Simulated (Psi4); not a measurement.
# GaHF (SMILES [F][GaH]): UCAM-B3LYP/def2-TZVPP

What is the vertical ionisation energy of GaHF at UCAM-B3LYP/def2-TZVPP? 

The calculation is run with Psi4 1.11.

2 further runs of the same task are left out: 2 set aside as unsound or not needed.

## Step 1: The molecule

GaHF: 3 atoms, total charge 0, spin state doublet. SMILES: `[F][GaH]`. The coordinates come from a PBE0-D4/def2-TZVP relaxation.

Bond lengths: F1–Ga2 1.767 Å, Ga2–H3 1.610 Å. Angles: F1–Ga2–H3 114.1°.

## Step 2: Energy and forces at UCAM-B3LYP/def2-TZVPP

The input, calc.dat:

```
memory 1600 MB

molecule m {
  0 2
  F     -1.252000     0.451400    -0.644800
  Ga     0.292400     0.469800     0.214100
  H      0.948600    -0.985900     0.417400
  symmetry c1
  no_reorient
  no_com
}

set basis def2-TZVPP
set reference uks
set puream true
set e_convergence 1e-09
set d_convergence 1e-08
set scf_type pk
set dft_radial_points 99
set dft_spherical_points 590
set maxiter 200

result, w = gradient("cam-b3lyp", return_wfn=True)
oeprop(w, "LOWDIN_CHARGES", "MAYER_INDICES", "DIPOLE")
```

The run is started by

```bash
$ psi4 -n 1 calc.dat calc.out
```

calc.out:

```text
[...]
  Running in c1 symmetry.
[...]
  Nuclear repulsion =   95.413137232115915
[...]
  Multiplicity = 2
[...]
  Nalpha       = 21
  Nbeta        = 20
[...]
    Number of basis functions: 93
[...]
   @UKS iter   1: -2023.61218050226444   -1.95029e+00   3.45124e-02 ADIIS/DIIS
[...]
   @UKS iter  14: -2025.43608585912784   -9.54969e-12   4.55513e-09 DIIS
[...]
   @S^2 Observed:                7.563315897E-01
[...]
    Orbital Energies [Eh]
    ---------------------
    Alpha Occupied:
       1A   -372.646928     2A    -46.003304     3A    -40.758778
       4A    -40.756500     5A    -40.754970     6A    -24.702981
       7A     -5.592956     8A     -3.882391     9A     -3.875708
      10A     -3.872360    11A     -1.206051    12A     -0.933760
      13A     -0.931843    14A     -0.929672    15A     -0.926787
      16A     -0.922034    17A     -0.546664    18A     -0.467533
      19A     -0.455934    20A     -0.439645    21A     -0.284714
    Alpha Virtual:
      22A     -0.031956    23A      0.047655    24A      0.100484
      25A      0.188451    26A      0.204571    27A      0.226429
[...]
  @UKS Final Energy: -2025.43608585912784
   => Energetics <=
    Nuclear Repulsion Energy =             95.4131372321159148
    One-Electron Energy =               -3014.2627513800634915
    Two-Electron Energy =                 960.1156655222906693
    DFT Exchange-Correlation Energy =     -66.7021372334710065
    Empirical Dispersion Energy =           0.0000000000000000
    VV10 Nonlocal Energy =                  0.0000000000000000
    Total Energy =                      -2025.4360858591278429
[...]
  -Total Gradient:
     Atom            X                  Y                   Z
    ------   -----------------  -----------------  -----------------
       1       -0.000306845380     0.000098750327    -0.000159338249
       2       -0.000298076306     0.001007261496    -0.000054132607
       3        0.000610689159    -0.001108016347     0.000216449416
[...]
 Multipole Moments:
 ------------------------------------------------------------------------------------
     Multipole            Electronic (a.u.)      Nuclear  (a.u.)        Total (a.u.)
 ------------------------------------------------------------------------------------
 L = 1.  Multiply by 2.5417464519 to convert [e a0] to [Debye]
 Dipole X            :          3.1490834           -2.3716063            0.7774771
 Dipole Y            :        -33.2474449           33.3357137            0.0882688
 Dipole Z            :         -1.9235037            2.3646143            0.4411106
 Magnitude           :                                                    0.8982431
[...]
```

It took 53 s on 1 thread of AMD EPYC 7R43 (Zen 3), shared host; peak memory 0.8 GiB.

## Step 3: The singlet cation: a single-point energy at CAM-B3LYP/def2-TZVPP

The input, calc.dat:

```
memory 1.6 GB

molecule geom {
  1 1
  F
  Ga 1 r2
  H 2 r3 1 a3

  r2 = 1.767263
  r3 = 1.609656
  a3 = 114.09323
  symmetry c1
  no_reorient
  no_com
}

set puream true
set e_convergence 1e-09
set d_convergence 1e-08
set scf_type pk
set dft_radial_points 99
set dft_spherical_points 590

energy_value, wavefunction = energy('cam-b3lyp/def2-TZVPP', return_wfn=True)
oeprop(wavefunction, 'WIBERG_LOWDIN_INDICES', 'DIPOLE', 'QUADRUPOLE', title='CAM-B3LYP')
```

The run is started by

```bash
$ psi4 -i calc.dat -o calc.out -n 1
```

calc.out:

```text
[...]
  Running in c1 symmetry.
[...]
  Nuclear repulsion =   95.413144264893646
[...]
  Multiplicity = 1
[...]
  Nalpha       = 20
  Nbeta        = 20
[...]
    Number of basis functions: 93
[...]
   @RKS iter   1: -2023.46894825836284   -1.80706e+00   3.34582e-02 DIIS/ADIIS
[...]
   @RKS iter  12: -2025.09937245628680   -9.54969e-12   6.21467e-09 DIIS
[...]
    Orbital Energies [Eh]
    ---------------------
    Doubly Occupied:
       1A   -372.978054     2A    -46.331318     3A    -41.087006
       4A    -41.085820     5A    -41.082367     6A    -24.971953
       7A     -5.920541     8A     -4.208696     9A     -4.206315
      10A     -4.197379    11A     -1.462460    12A     -1.260019
      13A     -1.259398    14A     -1.252686    15A     -1.252520
      16A     -1.243571    17A     -0.804581    18A     -0.713622
      19A     -0.706224    20A     -0.694240
[...]
  @RKS Final Energy: -2025.09937245628680
   => Energetics <=
    Nuclear Repulsion Energy =             95.4131442648936456
    One-Electron Energy =               -3001.6743348075619906
    Two-Electron Energy =                 947.6761958763469238
    DFT Exchange-Correlation Energy =     -66.5143777899653514
    Empirical Dispersion Energy =           0.0000000000000000
    VV10 Nonlocal Energy =                  0.0000000000000000
    Total Energy =                      -2025.0993724562868010
[...]
 Multipole Moments:
 ------------------------------------------------------------------------------------
     Multipole            Electronic (a.u.)      Nuclear  (a.u.)        Total (a.u.)
 ------------------------------------------------------------------------------------
 L = 1.  Multiply by 2.5417464519 to convert [e a0] to [Debye]
 Dipole X            :         -1.6675568            1.4866090           -0.1809478
 Dipole Y            :         -1.9446071            0.1407905           -1.8038166
 Dipole Z            :         -0.0000000            0.0000000           -0.0000000
 Magnitude           :                                                    1.8128697
 L = 2.  Multiply by 1.3450342976 to convert [e a0^2] to [Debye ang]
 Quadrupole XX       :        -18.3093409            7.5765326          -10.7328083
 Quadrupole XY       :          5.5790451           -5.3945246            0.1845205
[...]
```

It took 19 s on 1 thread of AMD EPYC 7R43 (Zen 3), shared host; peak memory 0.81 GiB.

## Step 4: Results

Level: UCAM-B3LYP/def2-TZVPP.

| quantity | value |
| --- | --- |
| doublet GaHF: total energy | -2025.43609 Eh |
| doublet GaHF: dipole moment | 2.28 D |
| doublet GaHF: HOMO energy (highest over α and β) | -7.75 eV |
| doublet GaHF: LUMO energy (lowest over α and β) | -2.29 eV |
| doublet GaHF: ⟨S²⟩ | 0.756 |
| doublet GaHF: largest force on an atom | 0.066 eV/Å |
| singlet cation: total energy | -2025.09937 Eh |
| singlet cation: HOMO energy | -18.89 eV |
| singlet cation: LUMO energy | -10.56 eV |
| singlet cation: HOMO–LUMO gap | 8.34 eV |
| vertical ionisation energy (to the singlet cation) | 9.162 eV |

What this shows: Removing an electron at fixed nuclei costs 9.16 eV (884 kJ/mol). 
